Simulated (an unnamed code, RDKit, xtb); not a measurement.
**C5H12Si: which of the isomers drawn lies lowest?**

A sample of isomers of C5H12Si is drawn. Aim: find which of them has the lowest free energy at 298.15 K, then its properties. The sample is small against all isomers, and the most stable one of this formula need not be in it.

The funnel: GFN2-xTB relaxations, single points with a density functional, relaxations at PBE-D3(BJ)/def2-SVP, harmonic vibrations (at GFN2-xTB), and a last energy at a higher level. All values are calculated.

### Step 1. Possible bonding patterns

Isomers were taken from a list of plausible structures; this is a sample, not all of them. That gives 14 candidates.

| label | SMILES | spin |
| --- | --- | --- |
| c034 | CCC[SiH]1CC1 | singlet |
| c046 | C[C@H]1C[C@@H]([SiH3])C1 | singlet |
| c125 | C/C=C\[SiH2]CC | singlet |
| c127 | C=C(C)[C@H](C)[SiH3] | singlet |
| c264 | CCC/C=C\[SiH3] | singlet |
| c380 | C[SiH]1CCCC1 | singlet |
| c428 | C=CCCC[SiH3] | singlet |
| c556 | C[C@H]1C[Si@@H](C)C1 | singlet |
| c562 | C=C(C)CC[SiH3] | singlet |
| c671 | C[Si]1(C)CCC1 | singlet |
| c842 | [SiH3]CC1CCC1 | singlet |
| c888 | C[SiH2]C1CCC1 | singlet |
| c931 | CC/C=C\[SiH2]C | singlet |
| c991 | C=CC[C@H](C)[SiH3] | singlet |

Candidates are built by distance geometry, with a force field where one applies, in up to four conformers (letters a to d).

Q: Predict the outcome of this search (final energies at CCSD(T)/def2-SVP + MP2/def2-TZVPP - MP2/def2-SVP).

| quantity | value |
| --- | --- |
| lowest structure found | C[SiH]1CCCC1, singlet |
| next finalist | C[C@H]1C[Si@@H](C)C1, singlet, 13.1 kcal/mol higher in G |
| share at equilibrium, among the finalists | 100.0 % |

The search ends on `C[SiH]1CCCC1`. The margin of 13.1 kcal/mol over the next finalist is beyond the usual error of the last level; it says nothing of structures that weren't ranked. GFN2-xTB, HF/STO-3G, r2SCAN-D4/def2-SVP, PBE-D3(BJ)/def2-SVP, HF/def2-SVP and MP2/def2-SVP already put its bonding pattern lowest among the structures in one piece. 19 minima inside the window were never screened. Lowest found is not proven lowest: the search is finite, and each finalist counts with one conformer. Only 14 drawn patterns were tried, so whole families of isomers are missing, and the result ranks this sample alone.
